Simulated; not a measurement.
# Ba2N: the cost of one run

Program: an electronic-structure code. Level of theory: DFT PBE, scalar-relativistic, plane waves, PAW. These are calculated values, not measurements.

The COD entry's cell or inner coordinates are ideal or old and differ from later refinements, so a difference from it is no clean test against experiment.

3 further runs of the same task are left out: 1 that didn't finish, 2 set aside as unsound or not needed.

## (1) The structure to begin with

Symmetry: I4/mmm, No. 139, tetragonal system. Conventional cell: a = 5.411 Å, b = 5.411 Å, c = 6.839 Å, α = 90.00°, β = 90.00°, γ = 90.00°. Around Ba (site symmetry -4m2) lie 4 N at 3.20 Å and 2 Ba at 3.42 Å. N (site symmetry 4/mmm) is surrounded by 8 Ba at 3.20 Å.

Structure file:

```cif
data_structure
_symmetry_space_group_name_H-M 'P 1'
_symmetry_Int_Tables_number 1
_cell_length_a 5.1317
_cell_length_b 5.1317
_cell_length_c 5.1317
_cell_angle_alpha 116.363
_cell_angle_beta 116.363
_cell_angle_gamma 96.424
_cell_volume 100.13
loop_
_atom_site_label
_atom_site_type_symbol
_atom_site_fract_x
_atom_site_fract_y
_atom_site_fract_z
_atom_site_occupancy
Ba1 Ba 0.75000 0.25000 0.50000 1
Ba2 Ba 0.25000 0.75000 0.50000 1
N1 N 0.00000 0.00000 0.00000 1
```

This is candidate A: ZrH2 type (I4/mmm, No. 139).

(A quick probe on a coarse mesh, which set the mesh and smearing, is not shown.)

## (3) A loose first relaxation (candidate A)

Contents of input.yaml:

```yaml
crystal:
  lattice:
    - [-2.7055951528, 2.7055951528, 3.4196570554]
    - [2.7055951528, -2.7055951528, 3.4196570554]
    - [2.7055951528, 2.7055951528, -3.4196570554]
  atoms:
    - { symbol: Ba, position: [0.75, 0.25, 0.5] }
    - { symbol: Ba, position: [0.25, 0.75, 0.5] }
    - { symbol: "N", position: [0.0, 0.0, 0.0] }
basis:
  ecutwfc: 420
kpoints:
  mp_grid: { grid: [4, 4, 4] }
hamiltonian:
  xc: pbe
scf:
  occupations: { method: gaussian, width: 0.1 }
  lower_state_search: "off"
output:
  forces: true
  stress: true
  eigenvalues: true
relax:
  adjacent_minimum: "off"
  f_tol: 0.04
  max_steps: 70
  cell: { stress_tol: 0.4 }
```

Run with:

```
> dft run input.yaml --threads 1 --pin off --max-ram 2560MiB --backend cpu --events-out ev --progress --plain --runs-dir out
```

**Question.** How long does this run take on 1 thread of Intel Xeon at 2.70GHz, shared host, and how much memory does it need?

About 12 s, with a peak of 0.38 GiB.
